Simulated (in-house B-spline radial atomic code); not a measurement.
# Cn⁵⁵⁺: excited configurations

Wanted: excitation energies of Cn⁵⁵⁺ as differences of total energies (ΔSCF).

Method: Dirac-Hartree-Fock, average of configuration, Fermi nucleus, basis-set limit. Code: in-house B-spline radial atomic code version 1.

### 1 The system

* element: copernicium (Z = 112)
* charge: +55
* electrons: 57
* configuration: [Kr] 4d10 4f11
* Hamiltonian: Dirac-Coulomb
* nucleus: Fermi, rms radius 6.072 fm

The outer shells:

[Kr] 4d10 4f11
```
[Kr] core
4d [↑↓][↑↓][↑↓][↑↓][↑↓]
4f [↑↓][↑↓][↑↓][↑↓][↑ ][↑ ][↑ ]
```

The boxes draw the filling by Hund's rule, which heavy ions in jj coupling don't follow; these runs average over all states of the configuration.

The configuration is taken from the isoelectronic series, and need not be the lowest at this charge.

Settings of the run:

```ini
Z = 112
electrons = 57.0
configuration = [Kr] 4d10 4f11
hamiltonian = dirac
method = hf
spin_polarised = False
nucleus = fermi
rms_radius = 6.071585889341805
mass_number = 285
atomic_mass = 285.177227
speed_of_light = 137.035999084
```

This reference run was done before. Its total energy is -45323.830659 hartree, and its levels are (the highest eight at most):

```
orbital  occupation  energy (eV)  <r> (bohr)
  3d5/2           6     -8704.75      0.1101
  4s1/2           2     -5401.90      0.2248
  4p1/2           2     -5156.83      0.2199
  4p3/2           4     -4348.21      0.2579
  4d3/2           4     -3970.14      0.2475
  4d5/2           6     -3834.42      0.2575
  4f5/2     4.71429     -3363.60      0.2336
  4f7/2     6.28571     -3322.55      0.2382
```

### 2 Configuration [Kr] 4d9 4f11 7d1

The settings differ from step 1 so:

```diff
@@ -2,3 +2,3 @@
 electrons = 57.0
-configuration = [Kr] 4d10 4f11
+configuration = [Kr] 4d9 4f11 7d1
 hamiltonian = dirac
```

Main fields of the result record, rounded:

```text
{
  "status": "converged",
  "iterations": 8,
  "energy [hartree]": {"total": -45219.1608958, "kinetic": 65170.8010113, "nuclear": -119961.02878, "coulomb": 10131.2427815, "exact_exchange": -560.175908533},
  "breit [hartree]": {"gaunt": 86.53425, "retardation": -8.646943, "frequency_dependence": -2.533838},
  "qed [hartree]": {"uehling": -30.86477, "wichmann_kroll": 1.950379},
  "recoil [hartree]": 0.04307668,
  "orbitals [hartree, bohr; first row names the columns]": [
    ["name", "occ", "eps", "<r>"],
    ["1s1/2", 2.0, -7168.5152, 0.0098224],
    ["2s1/2", 2.0, -1541.1154, 0.040246],
    ["2p1/2", 2.0, -1502.3046, 0.031253],
    ["2p3/2", 4.0, -1103.1593, 0.044589],
    ["3s1/2", 2.0, -484.24011, 0.10634],
    ["3p1/2", 2.0, -465.73036, 0.098324],
    ["3p3/2", 4.0, -367.70353, 0.12161],
    ["3d3/2", 4.0, -339.34628, 0.10381],
    ["3d5/2", 6.0, -322.60397, 0.11015],
    ["4s1/2", 2.0, -200.6467, 0.22432],
    ["4p1/2", 2.0, -191.62271, 0.21938],
    ["4p3/2", 4.0, -161.72318, 0.25711],
    ["4d3/2", 3.6, -147.99467, 0.24646],
    ["4d5/2", 5.4, -142.96647, 0.25632],
    ["4f5/2", 4.7143, -125.73183, 0.23235],
    ["4f7/2", 6.2857, -124.2073, 0.23683],
    ["7d3/2", 0.4, -38.488469, 1.0426],
    ["7d5/2", 0.6, -37.880372, 1.0601]
  ],
  "sum_r [bohr^k]": {"-1": 1071.968, "1": 10.13719, "2": 3.386329},
  "energy_minus_base [hartree]": 104.669763
}
```

Wall time 0.63 s (1 thread, shared host).

energy_minus_base is the energy less that of the reference run.

### 3 Configuration [Kr] 4d9 4f11 7g1

The settings differ from step 2 so:

```diff
@@ -2,3 +2,3 @@
 electrons = 57.0
-configuration = [Kr] 4d9 4f11 7d1
+configuration = [Kr] 4d9 4f11 7g1
 hamiltonian = dirac
```

Result record:

```text
{
  "status": "converged",
  "iterations": 8,
  "energy [hartree]": {"total": -45214.3065074, "kinetic": 65165.1235561, "nuclear": -119948.928072, "coulomb": 10129.6814831, "exact_exchange": -560.183474784},
  "breit [hartree]": {"gaunt": 86.5127, "retardation": -8.64335, "frequency_dependence": -2.533711},
  "qed [hartree]": {"uehling": -30.86511, "wichmann_kroll": 1.9504},
  "recoil [hartree]": 0.04308301,
  "orbitals [hartree, bohr; first row names the columns]": [
    ["name", "occ", "eps", "<r>"],
    ["1s1/2", 2.0, -7168.6261, 0.0098224],
    ["2s1/2", 2.0, -1541.2113, 0.040245],
    ["2p1/2", 2.0, -1502.406, 0.031252],
    ["2p3/2", 4.0, -1103.2504, 0.044588],
    ["3s1/2", 2.0, -484.27871, 0.10633],
    ["3p1/2", 2.0, -465.77499, 0.098317],
    ["3p3/2", 4.0, -367.73213, 0.1216],
    ["3d3/2", 4.0, -339.38691, 0.1038],
    ["3d5/2", 6.0, -322.63994, 0.11014],
    ["4s1/2", 2.0, -200.64289, 0.22432],
    ["4p1/2", 2.0, -191.6199, 0.21937],
    ["4p3/2", 4.0, -161.71972, 0.2571],
    ["4d3/2", 3.6, -147.99143, 0.24645],
    ["4d5/2", 5.4, -142.96282, 0.25632],
    ["4f5/2", 4.7143, -125.73108, 0.23234],
    ["4f7/2", 6.2857, -124.20589, 0.23682],
    ["7g7/2", 0.44444, -33.306585, 1.0757],
    ["7g9/2", 0.55556, -33.239, 1.0788]
  ],
  "sum_r [bohr^k]": {"-1": 1071.86, "1": 10.16119, "2": 3.46138},
  "energy_minus_base [hartree]": 109.524152
}
```

Run time: 0.71 s. Hardware: 1 thread, shared host.

### 4 Configuration [Kr] 4d9 4f11 7f1

The settings differ from step 3 so:

```diff
@@ -2,3 +2,3 @@
 electrons = 57.0
-configuration = [Kr] 4d9 4f11 7g1
+configuration = [Kr] 4d9 4f11 7f1
 hamiltonian = dirac
```

Result record:

```text
{
  "status": "converged",
  "iterations": 8,
  "energy [hartree]": {"total": -45216.4703489, "kinetic": 65167.3128814, "nuclear": -119953.97642, "coulomb": 10130.369524, "exact_exchange": -560.176334325},
  "breit [hartree]": {"gaunt": 86.52021, "retardation": -8.644863, "frequency_dependence": -2.533611},
  "qed [hartree]": {"uehling": -30.86491, "wichmann_kroll": 1.950387},
  "recoil [hartree]": 0.04307282,
  "orbitals [hartree, bohr; first row names the columns]": [
    ["name", "occ", "eps", "<r>"],
    ["1s1/2", 2.0, -7168.5791, 0.0098224],
    ["2s1/2", 2.0, -1541.1616, 0.040245],
    ["2p1/2", 2.0, -1502.3568, 0.031252],
    ["2p3/2", 4.0, -1103.201, 0.044588],
    ["3s1/2", 2.0, -484.24912, 0.10634],
    ["3p1/2", 2.0, -465.74243, 0.098322],
    ["3p3/2", 4.0, -367.71122, 0.12161],
    ["3d3/2", 4.0, -339.35772, 0.1038],
    ["3d5/2", 6.0, -322.6134, 0.11015],
    ["4s1/2", 2.0, -200.65325, 0.22433],
    ["4p1/2", 2.0, -191.62886, 0.21938],
    ["4p3/2", 4.0, -161.73248, 0.25711],
    ["4d3/2", 3.6, -148.00186, 0.24647],
    ["4d5/2", 5.4, -142.97402, 0.25633],
    ["4f5/2", 4.7143, -125.7388, 0.23236],
    ["4f7/2", 6.2857, -124.21446, 0.23684],
    ["7f5/2", 0.42857, -35.543375, 1.0755],
    ["7f7/2", 0.57143, -35.35056, 1.0821]
  ],
  "sum_r [bohr^k]": {"-1": 1071.905, "1": 10.16361, "2": 3.459015},
  "energy_minus_base [hartree]": 107.36031
}
```

Wall time 0.77 s (1 thread, shared host).

Radial density 4πr²n(r) and radial functions P(r) = rR(r):

```
r (bohr)      4πr²n    4d5/2   4f7/2    7f7/2
 0.00120      87.54   0.0002  0.0000   0.0000
 0.00184      125.9   0.0005  0.0000   0.0000
 0.00281      166.7   0.0017  0.0000   0.0000
 0.00429      197.2   0.0053  0.0000   0.0000
 0.00656      200.9   0.0167  0.0002   0.0001
  0.0100      178.9   0.0497  0.0011   0.0006
  0.0153      170.7   0.1400  0.0053   0.0026
  0.0234      208.6   0.3559  0.0227   0.0111
  0.0357      219.3   0.7685  0.0876   0.0425
  0.0546      183.5   1.2880  0.2941   0.1393
  0.0834      221.2   1.3238  0.7994   0.3561
   0.127      170.7   0.0670  1.6175   0.6026
   0.195      148.1  -1.8583  2.2018   0.3775
   0.298      96.87  -2.0110  1.6923  -0.5499
   0.455      9.203  -0.6707  0.5737  -0.2749
   0.695     0.7921  -0.0510  0.0549   0.8617
    1.06      1.135  -0.0005  0.0007  -1.0549
    1.62     0.3068   0.0000  0.0000  -0.5603
    2.48  0.0001306   0.0000  0.0000  -0.0117
    3.79  1.582e-09   0.0000  0.0000   0.0000
```

On the record's full grid the radial density has clear maxima near r = 0.0053, 0.029, 0.083, 0.20, 1.3 bohr.

### 5 Configuration [Kr] 4d9 4f11 6g1

The settings differ from step 4 so:

```diff
@@ -2,3 +2,3 @@
 electrons = 57.0
-configuration = [Kr] 4d9 4f11 7f1
+configuration = [Kr] 4d9 4f11 6g1
 hamiltonian = dirac
```

Result record:

```text
{
  "status": "converged",
  "iterations": 8,
  "energy [hartree]": {"total": -45226.4802912, "kinetic": 65177.2011284, "nuclear": -119997.413993, "coulomb": 10154.0939907, "exact_exchange": -560.361417525},
  "breit [hartree]": {"gaunt": 86.51433, "retardation": -8.64398, "frequency_dependence": -2.533639},
  "qed [hartree]": {"uehling": -30.86503, "wichmann_kroll": 1.950395},
  "recoil [hartree]": 0.04309195,
  "orbitals [hartree, bohr; first row names the columns]": [
    ["name", "occ", "eps", "<r>"],
    ["1s1/2", 2.0, -7168.1924, 0.0098224],
    ["2s1/2", 2.0, -1540.7755, 0.040245],
    ["2p1/2", 2.0, -1501.9708, 0.031252],
    ["2p3/2", 4.0, -1102.8142, 0.044588],
    ["3s1/2", 2.0, -483.83786, 0.10633],
    ["3p1/2", 2.0, -465.33472, 0.098317],
    ["3p3/2", 4.0, -367.29055, 0.1216],
    ["3d3/2", 4.0, -338.94641, 0.1038],
    ["3d5/2", 6.0, -322.19904, 0.11014],
    ["4s1/2", 2.0, -200.20896, 0.22434],
    ["4p1/2", 2.0, -191.18585, 0.21939],
    ["4p3/2", 4.0, -161.29552, 0.25715],
    ["4d3/2", 3.6, -147.56602, 0.24651],
    ["4d5/2", 5.4, -142.54002, 0.25638],
    ["4f5/2", 4.7143, -125.30351, 0.23241],
    ["4f7/2", 6.2857, -123.77914, 0.23689],
    ["6g7/2", 0.44444, -45.499343, 0.73577],
    ["6g9/2", 0.55556, -45.399704, 0.73842]
  ],
  "sum_r [bohr^k]": {"-1": 1072.293, "1": 9.822664, "2": 2.759961},
  "energy_minus_base [hartree]": 97.350368
}
```

Run time: 0.73 s. Hardware: 1 thread, shared host.

### 6 [Kr] 4d9 4f11 5g1

The settings differ from step 5 so:

```diff
@@ -2,3 +2,3 @@
 electrons = 57.0
-configuration = [Kr] 4d9 4f11 6g1
+configuration = [Kr] 4d9 4f11 5g1
 hamiltonian = dirac
```

Result record:

```text
{
  "status": "converged",
  "iterations": 8,
  "energy [hartree]": {"total": -45246.4999908, "kinetic": 65197.0294225, "nuclear": -120077.736025, "coulomb": 10194.9921779, "exact_exchange": -560.785565947},
  "breit [hartree]": {"gaunt": 86.51821, "retardation": -8.645284, "frequency_dependence": -2.533515},
  "qed [hartree]": {"uehling": -30.86495, "wichmann_kroll": 1.950389},
  "recoil [hartree]": 0.04307749,
  "orbitals [hartree, bohr; first row names the columns]": [
    ["name", "occ", "eps", "<r>"],
    ["1s1/2", 2.0, -7167.4742, 0.0098224],
    ["2s1/2", 2.0, -1540.0539, 0.040245],
    ["2p1/2", 2.0, -1501.2503, 0.031252],
    ["2p3/2", 4.0, -1102.0918, 0.044588],
    ["3s1/2", 2.0, -483.10581, 0.10633],
    ["3p1/2", 2.0, -464.60398, 0.098315],
    ["3p3/2", 4.0, -366.55587, 0.1216],
    ["3d3/2", 4.0, -338.2147, 0.10379],
    ["3d5/2", 6.0, -321.46622, 0.11014],
    ["4s1/2", 2.0, -199.47553, 0.22438],
    ["4p1/2", 2.0, -190.45301, 0.21943],
    ["4p3/2", 4.0, -160.57938, 0.25726],
    ["4d3/2", 3.6, -146.84983, 0.24664],
    ["4d5/2", 5.4, -141.82902, 0.25654],
    ["4f5/2", 4.7143, -124.58748, 0.23259],
    ["4f7/2", 6.2857, -123.06465, 0.23709],
    ["5g7/2", 0.44444, -65.544864, 0.44847],
    ["5g9/2", 0.55556, -65.408695, 0.4505]
  ],
  "sum_r [bohr^k]": {"-1": 1073.01, "1": 9.538968, "2": 2.368793},
  "energy_minus_base [hartree]": 77.3306684
}
```

Run time: 0.71 s. Hardware: 1 thread, shared host.

### 7 Energies above the reference

| net move | configuration | energy above the reference (eV) | largest <r> (bohr) |
| --- | --- | --- | --- |
| 4d → 5g | [Kr] 4d9 4f11 5g1 | 2104.27 | 0.450 |
| 4d → 6g | [Kr] 4d9 4f11 6g1 | 2649.04 | 0.738 |
| 4d → 7d | [Kr] 4d9 4f11 7d1 | 2848.21 | 1.06 |
| 4d → 7f | [Kr] 4d9 4f11 7f1 | 2921.42 | 1.08 |
| 4d → 7g | [Kr] 4d9 4f11 7g1 | 2980.30 | 1.08 |

Quantum defects of the promoted electron, δ = n − ζ/√(−2ε) with ζ = 56 and ε its orbital energy in hartree:

| promotion | δ |
| --- | --- |
| 4d → 5g | 0.106 |
| 4d → 6g | 0.126 |
| 4d → 7d | 0.587 |
| 4d → 7f | 0.348 |
| 4d → 7g | 0.135 |

What this shows: At the bottom stands 4d → 5g (2104.27 eV), at the top 4d → 7g (2980.30 eV). Two partly filled shells share a symmetry and can mix in the average, which may lower the energy, for: 4d → 7d; 4d → 7f. These are averages over configurations, without correlation, not spectroscopic levels.
